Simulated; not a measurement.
# NaTe: one candidate of a structure search, part 4 of 4

Aim: relax a trial structure of NaTe and see where it ends.

DFT PBE, scalar-relativistic, plane waves, PAW. The steps go on from the part before.

## Step 5: Relaxing again on a mesh for the new cell

input.yaml

```yaml
crystal:
  lattice:
    - [-1.5720356524, 2.8760359086, 3.2420108691]
    - [1.5720356524, -2.8760359086, 3.2420108691]
    - [1.5720356524, 2.8760359086, -3.2420108691]
  atoms:
    - { symbol: Na, position: [0.5, 0.5, 0.0] }
    - { symbol: Te, position: [0.0, 0.0, 0.0] }
basis:
  ecutwfc: 420
kpoints:
  mp_grid: { grid: [20, 20, 20] }
hamiltonian:
  xc: pbe
scf:
  occupations: { method: gaussian, width: 0.1 }
output:
  forces: true
  stress: true
  eigenvalues: true
  write_density: true
  write_potential: true
  elf: true
  volumetric_format: npy
relax:
  adjacent_minimum: "off"
  f_tol: 0.01
  max_steps: 80
  cell: { stress_tol: 0.05 }
```

Launch:

```sh
$ dft run input.yaml --threads 1 --pin off --max-ram 2048MiB --backend cpu --events-out ev --progress --plain --runs-dir out
```

The log of the run:

```text
Warning: RAYON_NUM_THREADS=1 ignored (pool sized by the plan → 1); use --threads N
Engine: dft, aarch64-unknown-linux-gnu
Pseudopotentials: kind: paw
Pseudopotential: Na, paw, valence charge 9, recommended cutoff 420 eV (normal), Na.paw
Pseudopotential: Te, paw, valence charge 16, recommended cutoff 420 eV (normal), Te.paw
Functional definition: PBE
  parameter kappa = 0.804
  parameter beta = 0.06672455060314922
  exchange = pbe_x(kappa = kappa, mu = beta*pi^2/3)
  correlation = pbe_c(beta = beta)
Crystal: 2 atoms, lattice volume = 58.632 Å³
Basis set: ecut = 420 eV, 1147 PW (Γ), exchange–correlation on 64×64×64 points (8 copies of the dense FFT grid, shifted against one another)
Bands: 17, of which v1, the nominal top of the filled ones, is band 13 counted from 1 (12 counted from 0)
Symmetry: 8 space group operations
Space group: Immm (ITA 71), of the structure as read, at distance tolerance 3.9e-5 Å
k-points: 1166 of 8000
Non-local potential: Na, projectors of the file, l = 0: 3, l = 1: 2, l = 2: 1
Non-local potential: Te, projectors of the file, l = 0: 2, l = 1: 2, l = 2: 2, l = 3: 2
PAW form: soft (Blöchl's): semilocal exchange-correlation on the pseudo side does not see the compensation charge
PAW one-centre angular grid: Na, 110 points (default); XC on 64 Gauss nodes
PAW one-centre angular grid: Te, 590 points (default); XC on 64 Gauss nodes
Initial density: superposition of atomic densities (neutral atoms: chi_scale 0, normalization atom), corrected by the library's trained network
Initial wavefunctions: pseudopotential atomic-orbital guess
Functional: x = pbe(κ = 0.804, μ = 0.2195149727645171), c = pbe(β = 0.06672455060314922)
SCF iter   1: F=—  HF=-8467.609225 eV  |F-HF|=—  |Δ(HF+E_count)|=         —  Δρ=6.88e-4  dr2=2.01e-4  ethr=1.77e-3  ⟨swp⟩=5.7  Hψ=104600  notcnv=0
preconditioner: auto → LDOS  [metal: Δε(μ)=0.002 eV  Ē_g=9.951 eV  σ=0.100 eV  W_gap=0.01  n_scr=16 (ndim 8)  ℏωp=12.8 eV  f_vac=0.012  D(μ)=1.18/eV (n_scr^D=4)  β→1.0]
SCF iter   2: F=—  HF=-8467.609035 eV  |F-HF|=—  |Δ(HF+E_count)|=   1.90e-4  Δρ=5.75e-4  dr2=2.31e-4  ethr=8.02e-7  ⟨swp⟩=3.0  Hψ=46636  notcnv=0
SCF iter   3: F=—  HF=-8467.608932 eV  |F-HF|=—  |Δ(HF+E_count)|=   1.03e-4  Δρ=1.82e-4  dr2=2.20e-5  ethr=8.02e-7  ⟨swp⟩=2.0  Hψ=32775  notcnv=0
SCF iter   4: F=—  HF=-8467.608920 eV  |F-HF|=—  |Δ(HF+E_count)|=   1.24e-5  Δρ=7.87e-5  dr2=4.13e-6  ethr=8.80e-8  ⟨swp⟩=2.8  Hψ=32331  notcnv=0
SCF iter   5: F=—  HF=-8467.608919 eV  |F-HF|=—  |Δ(HF+E_count)|=   4.50e-7  Δρ=2.33e-5  dr2=1.65e-7  ethr=1.65e-8  ⟨swp⟩=2.2  Hψ=33047  notcnv=0
SCF iter   6: F=-8467.608919 eV  HF=-8467.608919 eV  |F-HF|=2.48e-9  |Δ(HF+E_count)|=   8.11e-8  Δρ=6.67e-6  dr2=1.45e-8  ethr=4.00e-10  ⟨swp⟩=10.7  Hψ=147917  notcnv=0
SCF 1 converged in 6 iterations: F = -8467.608919 eV  dr2 = 1.45e-8
relax step   1: F+E_penalty+E_count = -8467.60891915 eV  Δ(F+E_penalty+E_count) = +0.000e0 eV  max|allowed force component| = 4.891e-29 eV/Å  Δτ_max = 0.0000 Å  P = +0.186 GPa  Ω = 58.632 Å³  (6 SCF iters, dr2 threshold 1.00e-7 eV, accepted)
Crystal: 2 atoms, lattice volume = 58.900 Å³
Basis set: ecut = 420 eV, 1163 PW (Γ), exchange–correlation on 64×64×64 points (8 copies of the dense FFT grid, shifted against one another)
Initial density: handed on by an earlier stage of this run
Initial wavefunctions: those handed on with the density
iter 1 solved again at ethr=1.51e-7 eV; its pass at ethr=3.10e-3 eV (dr2=3.78e-5 eV) is discarded
SCF iter   1: F=—  HF=-8467.610610 eV  |F-HF|=—  |Δ(HF+E_count)|=         —  Δρ=2.61e-4  dr2=4.13e-5  ethr=1.51e-7  ⟨swp⟩=3.0  Hψ=138923  notcnv=0
preconditioner: auto → LDOS  [metal: Δε(μ)=0.000 eV  Ē_g=9.934 eV  σ=0.100 eV  W_gap=0.00  n_scr=16 (ndim 8)  ℏωp=12.8 eV  f_vac=0.012  D(μ)=1.20/eV (n_scr^D=4)  β→1.0]
SCF iter   2: F=—  HF=-8467.610596 eV  |F-HF|=—  |Δ(HF+E_count)|=   1.42e-5  Δρ=8.08e-5  dr2=2.58e-6  ethr=1.51e-7  ⟨swp⟩=2.2  Hψ=28951  notcnv=0
SCF iter   3: F=—  HF=-8467.610596 eV  |F-HF|=—  |Δ(HF+E_count)|=   9.85e-8  Δρ=3.72e-5  dr2=6.69e-7  ethr=8.00e-10  ⟨swp⟩=11.9  Hψ=188044  notcnv=0
SCF iter   4: F=-8467.610595 eV  HF=-8467.610595 eV  |F-HF|=3.77e-8  |Δ(HF+E_count)|=   2.70e-7  Δρ=8.11e-6  dr2=7.14e-8  ethr=8.00e-10  ⟨swp⟩=10.0  Hψ=144783  notcnv=0
SCF 2 converged in 4 iterations: F = -8467.610595 eV  dr2 = 7.14e-8
  Residual-converged pass: ⟨swp⟩=1.0  Hψ=24500  notcnv=0  max |occ|·‖R‖ = 7.1e-9 eV (tolerance 1.0e-8 eV)  dr2=7.14e-8  dr2_onsite=7.06e-9  max |Δocc| = 1.3e-10
relax step   2: F+E_penalty+E_count = -8467.61059535 eV  Δ(F+E_penalty+E_count) = -1.676e-3 eV  max|allowed force component| = 1.262e-29 eV/Å  Δτ_max = 0.0000 Å  P = -0.001 GPa  Ω = 58.900 Å³  energy of the carried Pulay correction = -2.969e-5 eV  (4 SCF iters, dr2 threshold 2.00e-7 eV, accepted)
Crystal: 2 atoms, lattice volume = 58.932 Å³
iter 1 solved again at ethr=3.40e-8 eV; its pass at ethr=3.10e-3 eV (dr2=8.49e-6 eV) is discarded
SCF iter   1: F=—  HF=-8467.610847 eV  |F-HF|=—  |Δ(HF+E_count)|=         —  Δρ=1.55e-4  dr2=2.02e-5  ethr=3.40e-8  ⟨swp⟩=3.0  Hψ=131846  notcnv=0
eigensolver tolerance schedule calibrated: the retry pair's looser diagonalisation under-reported the residual by θ = 0.58 (0.12/decade); ethr = c·dr2/N_el runs at the constant in force after the calibration composes with the one it found (an armed cap, an earlier calibration), c = 7.3e-2
preconditioner: auto → LDOS  [metal: Δε(μ)=0.002 eV  Ē_g=9.936 eV  σ=0.100 eV  W_gap=0.01  n_scr=16 (ndim 8)  ℏωp=12.8 eV  f_vac=0.012  D(μ)=1.20/eV (n_scr^D=4)  β→1.0]
SCF iter   2: F=—  HF=-8467.610829 eV  |F-HF|=—  |Δ(HF+E_count)|=   1.73e-5  Δρ=4.54e-5  dr2=7.82e-7  ethr=3.40e-8  ⟨swp⟩=2.0  Hψ=23925  notcnv=0
SCF iter   3: F=-8467.610831 eV  HF=-8467.610831 eV  |F-HF|=5.25e-8  |Δ(HF+E_count)|=   1.31e-6  Δρ=1.09e-5  dr2=6.58e-8  ethr=2.12e-10  ⟨swp⟩=11.0  Hψ=155307  notcnv=0
SCF 3 converged in 3 iterations: F = -8467.610831 eV  dr2 = 6.58e-8
relax step   3: F+E_penalty+E_count = -8467.61083073 eV  Δ(F+E_penalty+E_count) = -2.354e-4 eV  max|allowed force component| = 0.000e0 eV/Å  Δτ_max = 0.0000 Å  P = -0.010 GPa  Ω = 58.932 Å³  energy of the carried Pulay correction = -3.331e-5 eV  (3 SCF iters, dr2 threshold 7.22e-8 eV, accepted)
Crystal: 2 atoms, lattice volume = 58.953 Å³
Basis set: ecut = 420 eV, 1155 PW (Γ), exchange–correlation on 64×64×64 points (8 copies of the dense FFT grid, shifted against one another)
iter 1 solved again at ethr=2.40e-8 eV; its pass at ethr=3.10e-3 eV (dr2=5.99e-6 eV) is discarded
SCF iter   1: F=—  HF=-8467.610920 eV  |F-HF|=—  |Δ(HF+E_count)|=         —  Δρ=1.36e-4  dr2=1.65e-5  ethr=2.40e-8  ⟨swp⟩=3.0  Hψ=131659  notcnv=0
eigensolver tolerance schedule calibrated: the retry pair's looser diagonalisation under-reported the residual by θ = 0.64 (0.12/decade); ethr = c·dr2/N_el runs at the constant in force after the calibration composes with the one it found (an armed cap, an earlier calibration), c = 6.4e-2
preconditioner: auto → LDOS  [metal: Δε(μ)=0.003 eV  Ē_g=9.938 eV  σ=0.100 eV  W_gap=0.02  n_scr=16 (ndim 8)  ℏωp=12.8 eV  f_vac=0.012  D(μ)=1.19/eV (n_scr^D=4)  β→1.0]
SCF iter   2: F=—  HF=-8467.610903 eV  |F-HF|=—  |Δ(HF+E_count)|=   1.74e-5  Δρ=4.86e-5  dr2=8.51e-7  ethr=2.40e-8  ⟨swp⟩=2.0  Hψ=23964  notcnv=0
SCF iter   3: F=—  HF=-8467.610904 eV  |F-HF|=—  |Δ(HF+E_count)|=   1.36e-6  Δρ=1.40e-5  dr2=1.39e-7  ethr=2.19e-9  ⟨swp⟩=2.8  Hψ=33058  notcnv=0
SCF iter   4: F=-8467.610904 eV  HF=-8467.610904 eV  |F-HF|=1.42e-9  |Δ(HF+E_count)|=   5.32e-8  Δρ=5.94e-6  dr2=1.03e-8  ethr=4.71e-11  ⟨swp⟩=7.0  Hψ=127052  notcnv=0
SCF 4 converged in 4 iterations: F = -8467.610904 eV  dr2 = 1.03e-8
relax step   4: F+E_penalty+E_count = -8467.61090413 eV  Δ(F+E_penalty+E_count) = -7.340e-5 eV  max|allowed force component| = 2.220e-28 eV/Å  Δτ_max = 0.0000 Å  P = -0.003 GPa  Ω = 58.953 Å³  energy of the carried Pulay correction = -3.508e-5 eV  (4 SCF iters, dr2 threshold 1.83e-8 eV, accepted)
Initial wavefunctions: pseudopotential atomic-orbital guess (no wavefunctions were taken with the density)
iter 1 solved again at ethr=6.18e-7 eV; its pass at ethr=3.10e-3 eV (dr2=1.55e-4 eV) is discarded
SCF iter   1: F=—  HF=-8467.610258 eV  |F-HF|=—  |Δ(HF+E_count)|=         —  Δρ=2.25e-4  dr2=6.87e-7  ethr=6.18e-7  ⟨swp⟩=2.8  Hψ=150665  notcnv=0
preconditioner: auto → LDOS  [metal: Δε(μ)=0.002 eV  Ē_g=9.938 eV  σ=0.100 eV  W_gap=0.01  n_scr=16 (ndim 8)  ℏωp=12.8 eV  f_vac=0.012  D(μ)=1.20/eV (n_scr^D=4)  β→1.0]
SCF iter   2: F=—  HF=-8467.610938 eV  |F-HF|=—  |Δ(HF+E_count)|=   6.80e-4  Δρ=6.87e-6  dr2=3.49e-8  ethr=2.75e-9  ⟨swp⟩=2.1  Hψ=34652  notcnv=0
SCF iter   3: F=—  HF=-8467.610938 eV  |F-HF|=—  |Δ(HF+E_count)|=   4.21e-8  Δρ=2.61e-6  dr2=3.71e-9  ethr=1.40e-10  ⟨swp⟩=2.3  Hψ=31787  notcnv=0
SCF iter   4: F=—  HF=-8467.610938 eV  |F-HF|=—  |Δ(HF+E_count)|=   3.25e-9  Δρ=1.74e-6  dr2=9.18e-10  ethr=1.48e-11  ⟨swp⟩=2.0  Hψ=34418  notcnv=0
SCF iter   5: F=—  HF=-8467.610938 eV  |F-HF|=—  |Δ(HF+E_count)|=  4.95e-10  Δρ=2.48e-7  dr2=2.31e-11  ethr=3.67e-12  ⟨swp⟩=2.0  Hψ=33989  notcnv=0
SCF iter   6: F=-8467.610938 eV  HF=-8467.610938 eV  |F-HF|=1.82e-12  |Δ(HF+E_count)|=  3.27e-11  Δρ=6.44e-8  dr2=2.34e-12  ethr=1.00e-12  ⟨swp⟩=6.0  Hψ=78419  notcnv=0
SCF 5 converged in 6 iterations: F = -8467.610938 eV  dr2 = 2.34e-12
relax step   5: F+E_penalty+E_count = -8467.61093773 eV  Δ(F+E_penalty+E_count) = -3.360e-5 eV  max|allowed force component| = 2.235e-28 eV/Å  Δτ_max = 0.0000 Å  P = -0.004 GPa  Ω = 58.953 Å³  stress off target by 1.32e-2 GPa  SCF on the basis re-selected at this cell (its energy is not comparable with the rows above)  (6 SCF iters)
basis re-selected at this cell: Δ(F+E_penalty+E_count) = -3.360e-5 eV, ΔP = -0.001 GPa vs the last step (what re-selecting the basis moved, of the pressure what is left beyond the Pulay correction that the steps carried, after the strain that the cell walked since its last selection, with what the two solves' SCF thresholds leave and, on support functions, any second-order correction that the steps lacked; it is no measure of the basis error at this ecutwfc). This SCF's stress stands 1.32e-2 GPa from its target on what of the cell is left free (relax.cell.stress_tol is 5.00e-2 GPa) and its largest allowed force component is 2.24e-28 eV/Å (relax.f_tol is 1.00e-2 eV/Å): within both
SCF converged after 6 iterations
Free energy (F): -8467.610938 eV
Harris-Foulkes:  -8467.610938 eV  (|F-HF|=1.82e-12)
Internal energy: -8467.604958 eV  (E = F + TS)
E sigma→0 (E₀):  -8467.607948 eV
Entropy (-TS):   -0.005980 eV (-2.990 meV/atom)
Fermi energy:    5.457029 eV
--- Per-component energies (eV) ---
  E_band       = -494.824220
  E_kinetic    = 301.272302
  E_local      = -2613.202231  (includes V_loc(G=0)·N_el)
  E_nonlocal   = -194.968787
  E_hartree    = 1293.361619
  E_xc         = -163.375841
  E_vxc        = -154.369876  (∫ρ·V_xc dr)
  E_paw        = -4925.734236  (= ΣΔE_a)
  E_vpaw       = -420.278719  (= ΣTr[D̂ρ^β])
  E_aug_tail   = -0.000197  (compensation charges beyond the density's cutoff)
  E_ewald      = -2164.957587
  E_smearing   = -0.005980  (= −TS)
  E_closure    = 0.000000  (closes the sum)
  Σ components = -8467.610938   (vs F -8467.610938, Δ=0.00e0)
--- Forces (eV/Å), atoms counted from 1 ---
  atom   1  Na    -0.00000000     0.00000000    -0.00000000
  atom   2  Te     0.00000000     0.00000000     0.00000000
  max |Σ_I F_I| component: 4.20e-28 eV/Å
--- Stress (GPa, compression-positive) ---
       -0.000894       0.000000       0.000000
        0.000000      -0.013211      -0.000000
        0.000000      -0.000000       0.002693
  P = ⅓ Tr σ = -0.0038 GPa (-0.038 kbar)
--- Band table (eV; the first three rows and the last of 1166) ---
  k-point 0: bands = ["-46.2596", "-30.5395", "-30.4277", "-30.4252", "-30.2278", "-30.2226", "-18.1768", "-18.1616", "-18.1552", "-5.6182", "4.2190", "4.6646", "7.4384", "9.3630", "9.8782", "14.1752", "14.1940"]
  k-point 1: bands = ["-46.2594", "-30.5378", "-30.4281", "-30.4256", "-30.2277", "-30.2225", "-18.1790", "-18.1613", "-18.1550", "-5.5817", "4.2086", "4.6711", "7.5306", "9.0224", "9.9468", "14.1942", "14.2231"]
  k-point 2: bands = ["-46.2590", "-30.5330", "-30.4295", "-30.4269", "-30.2276", "-30.2224", "-18.1855", "-18.1606", "-18.1544", "-5.4733", "4.1872", "4.6922", "7.7537", "8.2405", "10.1466", "14.2318", "14.2833"]
  k-point 1165: bands = ["-46.2595", "-30.5394", "-30.4275", "-30.4250", "-30.2281", "-30.2215", "-18.1772", "-18.1644", "-18.1590", "-5.1270", "2.5992", "2.8530", "7.3080", "8.9636", "13.8627", "15.0264", "16.2867"]
--- Relaxed structure (4 steps of the walk, 4 accepted, 1 SCFs on fresh bases) ---
  F+E_penalty+E_count = -8467.61093773 eV   max|allowed force component| = 2.235e-28 eV/Å   (the final SCF, on the basis selected at the relaxed cell)
  cell:  # Å, volume = 58.9528 Å³
    - [-1.5858880148991714, 2.848516454595701, 3.262517827511579]
    - [1.5858880148991714, -2.848516454595701, 3.262517827511579]
    - [1.5858880148991714, 2.848516454595701, -3.262517827511579]
  atoms:
    - { symbol: Na, position: [0.5000000000000001, 0.5000000000000001, 0.0] }
    - { symbol: Te, position: [0.0, 0.0, 0.0] }
```

Wall time 5.5 min (1 thread of Arm Neoverse V1, shared host); peak memory 1.2 GiB.

The steps of the relaxation:

| step | E - E(step 1) (eV/cell) | largest force component (eV/Å) | pressure (GPa) | volume (Å³) |
| --- | --- | --- | --- | --- |
| 1 | 0.0000 | 0.0000 | 0.19 | 58.63 |
| 2 | -0.0017 | 0.0000 | 0.00 | 58.90 |
| 3 | -0.0019 | 0.0000 | -0.01 | 58.93 |
| 4 | -0.0020 | 0.0000 | 0.00 | 58.95 |
| 5 | -0.0020 | 0.0000 | 0.00 | 58.95 |

Step 1 is the start. Step 5 repeats the geometry before it on a plane-wave basis chosen anew for that cell, so its energy need not be comparable with the rows above.

Lengths and angles in the start's conventional setting:

|  | before | after | change |
| --- | --- | --- | --- |
| a (Å) | 3.144 | 3.172 | +0.9 % |
| b (Å) | 5.752 | 5.697 | -1.0 % |
| c (Å) | 6.484 | 6.525 | +0.6 % |
| volume (Å³/atom) | 29.32 | 29.48 | +0.5 % |
| shortest distance (Å) | 3.144 | 3.172 | +0.9 % |
| space group (0.01 Å) | Immm | Immm | same |

The run keeps the 8 symmetry operations of the start, so it could not have lowered the symmetry.

The maps below are laid out on this run's own conventional cell (a, b, c = 3.172, 5.697, 6.525 Å).

Density in a lattice plane of the grid's cell (edges 3.17 and 6.53 Å, at 0.000 of the third edge), which holds Na and Te.

Values in e/Å³, 12 rows by 6 columns:
```
 5.39  1.68  0.34  0.17  0.34  1.68
 0.52  0.35  0.15  0.08  0.15  0.35
 0.13  0.10  0.05  0.04  0.05  0.10
 0.09  0.05  0.03  0.02  0.03  0.05
 3.80  0.64  0.04  0.02  0.04  0.64
20.73  4.48  0.08  0.02  0.08  4.48
 3.80  0.64  0.04  0.02  0.04  0.64
 0.09  0.05  0.03  0.02  0.03  0.05
 0.13  0.10  0.05  0.04  0.05  0.10
 0.52  0.35  0.15  0.08  0.15  0.35
 5.39  1.68  0.34  0.17  0.34  1.68
17.55  5.83  0.48  0.22  0.48  5.83
```
Columns run along the first of these edges and rows up along the second, over one cell in 6 and 12 even steps from the bottom left corner. Atoms in the plane (fractional): Na at (0.00, 0.50), Te at (0.00, 0.00).

ELF in the same plane.

Ten even steps from ' ' (0.01) to '@' (0.80):
```
    --++++++==++++++--  
--==++****++--++****++==
######%%**==::==**%%####
@@@@@@%%++::..::++%%@@@@
%%%%##++--..  ..--++##%%
..........      ........
                        
****--              --**
++**##--          --##**
..==##++          ++##==
++**##--          --##**
****--              --**
                        
..........      ........
%%%%##++--..  ..--++##%%
@@@@@@%%++::..::++%%@@@@
######%%**==::==**%%####
--==++****++--++****++==
    --++++++==++++++--  
++  ..==++++++++++==..  
```
Columns run along the first of these edges and rows up along the second, over one cell in 12 and 20 even steps from the bottom left corner. Atoms in the plane (fractional): Na at (0.00, 0.50), Te at (0.00, 0.00).

Both are smooth fields of the valence electrons: close to the nuclei they are not physical.

Outside the cores ELF peaks at 0.83 beside Te, off the lines to its neighbours, 1.5 Å from Te; 0.82 on the Te–Na line, 1.3 Å from Te.

## Step 6: What came out

What follows sums up all 4 parts. Changes of volume or cell count from the first structure of part 1.

```
                              quantity                                                                      value
symmetry at the end (tolerance 0.05 Å)                                                  space group Immm (No. 71)
                     conventional cell  a = 3.172 Å, b = 5.697 Å, c = 6.525 Å, α = 90.00°, β = 90.00°, γ = 90.00°
                                volume                                                              29.48 Å³/atom
              energy over the elements                                                              -0.62 eV/atom
                       gap on the mesh                                                               none (metal)
```

In words: The symmetry goes from space group Pmmn (No. 59) to space group Immm (No. 71), and the volume per atom grows by 12.9 % from the first guess. A negative formation energy is needed for stability but isn't enough; other structures and compounds were not set against it here. No finished test with a distortion of lower symmetry is shown, so the end may be a saddle point. The runs treat Te without spin-orbit coupling.
